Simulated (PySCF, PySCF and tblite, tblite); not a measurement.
# Pd(C2H4)3 (C₆H₁₂Pd): a path driven as spin, and NMR exchange, part 2 of 2

PySCF and tblite. Atoms count from 0. Earlier steps stand in the parts before.

## (8) Shieldings, saddle of leg 1: PBE0/def2-TZVP+pcSseg-1

The job: settings as JSON, then the geometry in Å.

```
{"job": {"kind": "nmr", "xc": "PBE0", "basis": {"default": "pcSseg-1", "Pd": "def2-TZVP"}, "pop": false}, "charge": 0, "multiplicity": 1}
Pd    -0.135207     0.000040     0.001249
C      2.105651    -0.195049    -0.665527
C      2.117666     0.193833     0.626674
H      2.198658    -1.244913    -0.935187
H      2.204753     0.529089    -1.470214
H      2.216227     1.243642     0.894570
H      2.231156    -0.530366     1.429403
C     -0.418819     1.992653    -0.865894
C     -1.655574     1.464232    -0.608759
H      0.024983     2.713730    -0.180291
H     -0.018329     1.981493    -1.878813
H     -2.240937     1.011801    -1.408929
H     -2.200947     1.744860     0.292391
C     -0.403971    -1.992412     0.873482
C     -1.644942    -1.463285     0.639104
H      0.026751    -2.713747     0.179851
H      0.015069    -1.981476     1.878876
H     -2.215250    -1.010518     1.449889
H     -2.206939    -1.743605    -0.251874
```

Standard output:

```text
coarse grid: 68920 points
cycle   1  E = -361.3928533503  dE = -7.110e+00  |g| = 3.279e+00  |ddm| = 6.125e+00
cycle   2  E = -341.2244098412  dE =  2.017e+01  |g| = 6.645e+00  |ddm| = 2.387e+01
cycle   3  E = -362.3497458028  dE = -2.113e+01  |g| = 2.123e+00  |ddm| = 2.381e+01
cycle   4  E = -363.2930151700  dE = -9.433e-01  |g| = 7.075e-01  |ddm| = 2.663e+00
cycle   5  E = -363.3902060322  dE = -9.719e-02  |g| = 2.540e-01  |ddm| = 7.671e-01
cycle   6  E = -363.4035777751  dE = -1.337e-02  |g| = 1.324e-01  |ddm| = 2.607e-01
cycle   7  E = -363.4066474286  dE = -3.070e-03  |g| = 1.685e-02  |ddm| = 9.091e-02
cycle   8  E = -363.4067057464  dE = -5.832e-05  |g| = 5.373e-03  |ddm| = 1.662e-02
cycle   9  E = -363.4067120539  dE = -6.307e-06  |g| = 1.220e-03  |ddm| = 4.808e-03
final grid: 146120 points
cycle  10  E = -363.4066529533  dE =  1.583e-06  |g| = 3.362e-03  |ddm| = 3.889e-03
cycle  11  E = -363.4066368159  dE =  1.614e-05  |g| = 1.023e-02  |ddm| = 8.825e-03
cycle  12  E = -363.4066549221  dE = -1.811e-05  |g| = 4.309e-04  |ddm| = 6.700e-03
cycle  13  E = -363.4066549711  dE = -4.906e-08  |g| = 5.629e-05  |ddm| = 4.037e-04
cycle  14  E = -363.4066549717  dE = -5.394e-10  |g| = 1.516e-05  |ddm| = 5.681e-05
converged SCF energy = -363.4066549717

GIAO shielding tensors (ppm)
atom      isotropic    diamagn.    paramagn.     s11        s22        s33       span
  0 Pd         nan         nan         nan        nan        nan        nan        nan
  1 C       89.511     256.382    -166.871    -10.593    104.364    174.762    185.355
  2 C       89.511     256.383    -166.872    -10.592    104.362    174.763    185.356
  3 H       26.501      32.535      -6.034     21.431     24.122     33.950     12.519
  4 H       26.054      32.645      -6.592     20.713     24.411     33.038     12.325
  5 H       26.501      32.535      -6.034     21.431     24.123     33.949     12.519
  6 H       26.054      32.645      -6.591     20.713     24.411     33.038     12.325
  7 C      114.469     254.694    -140.225     48.920    118.118    176.370    127.450
  8 C      117.692     255.938    -138.246     64.094    114.800    174.180    110.087
  9 H       28.193      32.376      -4.183     21.979     25.968     36.632     14.653
 10 H       28.033      32.387      -4.354     21.745     26.156     36.197     14.453
 11 H       27.884      32.284      -4.400     21.096     25.526     37.029     15.933
 12 H       27.920      32.330      -4.410     21.056     25.456     37.249     16.192
 13 C      114.476     254.695    -140.219     48.935    118.121    176.371    127.435
 14 C      117.691     255.938    -138.247     64.095    114.798    174.181    110.085
 15 H       28.194      32.376      -4.182     21.979     25.969     36.634     14.654
 16 H       28.034      32.387      -4.353     21.745     26.157     36.199     14.454
 17 H       27.884      32.283      -4.400     21.096     25.525     37.029     15.932
 18 H       27.920      32.330      -4.410     21.056     25.455     37.248     16.192
```

Wall time 39 s (1 thread of Arm Neoverse V2, shared host); peak memory 0.86 GiB.

Key values: HOMO -6.12 eV, LUMO -0.51 eV; dipole 0.94 D.

The fields below are evaluated on a grid from the run's orbitals.

Frontier orbitals at PBE0/def2-TZVP+pcSseg-1, with the share of their density that lies nearest to each atom:

```
orbital  energy (eV)                                                     lies on
   HOMO        -6.12                            Pd0 64 %; C8, C14 about 8 % each
   LUMO        -0.51  C1, C2 about 20 % each; Pd0 18 %; 4 H atoms about 7 % each
```

ELF in a plane through or near 6 of the atoms.

Values, 10 rows by 14 columns:
```
0.00 0.00 0.00 0.00 0.00 0.00 0.00 0.00 0.00 0.00 0.00 0.00 0.00 0.00
0.00 0.00 0.00 0.00 0.00 0.00 0.02 0.04 0.02 0.00 0.00 0.00 0.00 0.00
0.00 0.00 0.00 0.00 0.00 0.16 0.98 0.99 0.44 0.09 0.08 0.02 0.00 0.00
0.00 0.00 0.01 0.22 0.07 0.01 0.68 0.87 0.15 0.66 0.98 0.83 0.02 0.00
0.00 0.02 0.30 0.98 0.98 0.43 0.16 0.21 0.12 0.42 0.91 0.59 0.01 0.00
0.00 0.06 0.27 0.60 0.47 0.51 0.21 0.31 0.21 0.10 0.03 0.01 0.00 0.00
0.00 0.01 0.38 0.99 0.99 0.28 0.07 0.14 0.08 0.85 1.00 0.96 0.03 0.00
0.00 0.00 0.00 0.15 0.02 0.02 0.97 0.99 0.39 0.17 0.73 0.37 0.00 0.00
0.00 0.00 0.00 0.00 0.00 0.02 0.63 0.78 0.14 0.04 0.01 0.00 0.00 0.00
0.00 0.00 0.00 0.00 0.00 0.00 0.00 0.00 0.00 0.00 0.00 0.00 0.00 0.00
```
The map spans 9.7 Å across and 10.4 Å up, centred on the molecule. Atoms in the plane (x, y in Å): H3 (-2.2, 0.8), H4 (-2.2, -1.1), H10 (0.0, -2.6), H11 (2.2, -1.5), H15 (0.0, 2.6), H18 (2.2, 1.5).

log10 of the density (e/Å³) in the same plane.

Values, 10 rows by 14 columns:
```
-4.0 -4.0 -4.0 -4.0 -4.0 -4.0 -4.0 -4.0 -4.0 -4.0 -4.0 -4.0 -4.0 -4.0
-4.0 -4.0 -4.0 -4.0 -4.0 -3.4 -2.7 -2.4 -2.6 -2.9 -3.4 -4.0 -4.0 -4.0
-4.0 -4.0 -4.0 -3.8 -3.0 -2.1 -0.9 -0.4 -1.1 -1.6 -1.9 -2.5 -3.4 -4.0
-4.0 -3.6 -2.7 -2.0 -1.9 -1.8 -0.9 -0.4 -0.8 -0.6 -0.4 -1.4 -2.6 -3.9
-3.7 -2.5 -1.4 -0.2  0.0 -0.8 -1.0 -0.8 -1.0 -0.8 -0.8 -1.6 -2.8 -4.0
-3.4 -2.2 -1.2 -0.1  0.1 -0.5 -0.7 -0.4 -0.8 -1.3 -1.6 -2.3 -3.2 -4.0
-4.0 -2.8 -1.7 -0.5 -0.4 -1.1 -1.3 -1.0 -1.0 -0.5 -0.1 -1.2 -2.6 -3.9
-4.0 -3.8 -2.9 -2.3 -2.1 -1.9 -0.7  0.0 -0.8 -1.1 -1.1 -1.8 -2.9 -4.0
-4.0 -4.0 -4.0 -4.0 -3.5 -2.7 -1.7 -1.4 -1.8 -2.2 -2.6 -3.2 -4.0 -4.0
-4.0 -4.0 -4.0 -4.0 -4.0 -4.0 -3.4 -3.2 -3.3 -3.7 -4.0 -4.0 -4.0 -4.0
```
The map spans 9.7 Å across and 10.4 Å up, centred on the molecule. Atoms in the plane (x, y in Å): H3 (-2.2, 0.8), H4 (-2.2, -1.1), H10 (0.0, -2.6), H11 (2.2, -1.5), H15 (0.0, 2.6), H18 (2.2, 1.5).

On the surface of density 0.002 e/bohr³ the electrostatic potential runs from -0.67 V near C14 to 0.84 V near H3.

## (9) Kinetics and line shapes

The job: settings as JSON, then the geometry in Å.

```
{"job": {"charge": 0, "mult": 1, "kind": "path", "smiles": "[CH2]1=[CH2]->[Pd]<-123(<-[CH2]=[CH2]->2)<-[CH2]=[CH2]->3", "motion": "spin", "what": "turn of an eta-2 ligand about the metal axis", "atoms": [0, 1, 2], "drives": [{"terms": [["t", [[7, 8], 0, [1, 2], 1], 0.5], ["t", [[13, 14], 0, [1, 2], 1], 0.5]], "by": 180, "n": 12}], "study": "path", "level": {"kind": "nmr", "xc": "PBE0", "basis": {"default": "pcSseg-1", "Pd": "def2-TZVP"}}, "fields": [60, 200, 360], "first": 0, "seed": 211}, "charge": 0, "multiplicity": 1}
Pd     0.000117     0.000988    -0.000293
C      2.117817    -0.675705     0.071004
C      2.116214     0.679138    -0.106743
H      2.287706    -1.100556     1.058877
H      2.271687    -1.341195    -0.776943
H      2.270863     1.103760    -1.097252
H      2.283984     1.344593     0.738626
C     -0.471933     2.154063    -0.301249
C     -1.653584     1.476320    -0.194467
H     -0.069243     2.695283     0.553294
H     -0.085706     2.434668    -1.279749
H     -2.218367     1.211790    -1.086948
H     -2.202071     1.471840     0.746062
C     -0.463735    -2.153206     0.308469
C     -1.648071    -1.477528     0.220724
H     -0.073717    -2.693392    -0.552627
H     -0.061506    -2.433692     1.280564
H     -2.198880    -1.214018     1.122157
H     -2.211378    -1.473881    -0.710987
```

Standard output:

```text
stationary points (kcal/mol above the start)
  n  kind          group   xTB      DFT    lowest mode
  0  minimum      D3h      0.00     0.00      58.0
  1  saddle       C2       2.40     5.32     -12.6
  2  minimum      D3h     -0.00     0.00      58.3

GFN2-xTB energies: T/K, barrier G, reaction G (kcal/mol), k forward, k back (1/s)
 150.00     1.80    -0.00   4.54e+10   4.52e+10
 200.00     1.82    -0.00   2.55e+11   2.54e+11
 250.00     1.86    -0.00   7.46e+11   7.44e+11
 298.15     1.89    -0.00   1.53e+12   1.52e+12
 350.00     1.94    -0.00   2.68e+12   2.68e+12
 400.00     1.99    -0.00   4.07e+12   4.06e+12
 500.00     2.12    -0.00   7.41e+12   7.39e+12

PBE0/pcSseg-1 Pd:def2-TZVP + D3(BJ) energies: T/K, barrier G, reaction G (kcal/mol), k forward, k back (1/s)
 150.00     4.71    -0.00   2.54e+06   2.53e+06
 200.00     4.74    -0.00   1.65e+08   1.64e+08
 250.00     4.77    -0.00   2.09e+09   2.09e+09
 298.15     4.81    -0.00   1.11e+10    1.1e+10
 350.00     4.86    -0.00   4.04e+10   4.03e+10
 400.00     4.91    -0.00   1.03e+11   1.03e+11
 500.00     5.04    -0.00   3.93e+11   3.92e+11
```

Barriers by level (kcal/mol; entropies in cal/(mol K)). Zero-point and thermal terms come from xTB in every row. ΔG‡ leaves symmetry out; the rate counts equivalent paths (a factor of 6); effective ΔG‡, where given, is the barrier that would give that rate by Eyring's equation alone:

```
                              level   ΔE‡  with zero-point   ΔH‡   ΔS‡  ΔG‡ (298 K)  ΔE of reaction  k at 298 K (1/s)  effective ΔG‡
                           GFN2-xTB  2.40             1.74  1.51  -1.3         1.89            0.00           1.5e+12           0.83
PBE0/pcSseg-1 Pd:def2-TZVP + D3(BJ)  5.32             4.65  4.43  -1.3         4.81            0.00           1.1e+10           3.75
```

## (10) Nudged elastic band, band settings drawn wide

The job: settings as JSON, then the geometry in Å.

```
{"job": {"images": 13, "spring": 1.0, "start": "scan", "climb": true, "fmax": 0.1, "method": "GFN2-xTB", "steps": 200, "xc": "GFN2-xTB", "basis": "xTB", "kind": "neb"}, "charge": 0, "multiplicity": 1}
Pd     0.000117     0.000988    -0.000293
C      2.117817    -0.675705     0.071004
C      2.116214     0.679138    -0.106743
H      2.287706    -1.100556     1.058877
H      2.271687    -1.341195    -0.776943
H      2.270863     1.103760    -1.097252
H      2.283984     1.344593     0.738626
C     -0.471933     2.154063    -0.301249
C     -1.653584     1.476320    -0.194467
H     -0.069243     2.695283     0.553294
H     -0.085706     2.434668    -1.279749
H     -2.218367     1.211790    -1.086948
H     -2.202071     1.471840     0.746062
C     -0.463735    -2.153206     0.308469
C     -1.648071    -1.477528     0.220724
H     -0.073717    -2.693392    -0.552627
H     -0.061506    -2.433692     1.280564
H     -2.198880    -1.214018     1.122157
H     -2.211378    -1.473881    -0.710987
```

Standard output:

```text
image   E - E0 / eV
  0       0.0000
  1       0.0153
  2       0.0494
  3       0.0832
  4       0.1020
  5       0.1073
  6       0.1102
  7       0.1138
  8       0.0973
  9       0.0636
 10       0.0277
 11       0.0104
 12      -0.0000
```

The highest point is number 7, 2.6 kcal/mol above the first.

## (11) Outcome

This closing draws on all 2 parts.

```
                                     quantity                              value
barrier (PBE0/pcSseg-1 Pd:def2-TZVP + D3(BJ))   ΔE‡ 5.3, ΔG‡(298 K) 4.8 kcal/mol
                           barrier (GFN2-xTB)                   ΔE‡ 2.4 kcal/mol
                                rate at 298 K                        1.1e+10 s⁻¹
                              end of the path  the start, renumbered or mirrored
      stages that failed or stayed incomplete                                  1
```

**Reading.** The barrier is 5.3 kcal/mol at the DFT level (xTB: 2.4); with thermal terms and the count of paths the DFT value gives a rate of 1.1e+10 s⁻¹ at 298 K. An error of 1.4 kcal/mol changes that rate tenfold. No two sites that the motion interchanges differ enough in shielding to show exchange. It was not proven that each saddle links the two ends.
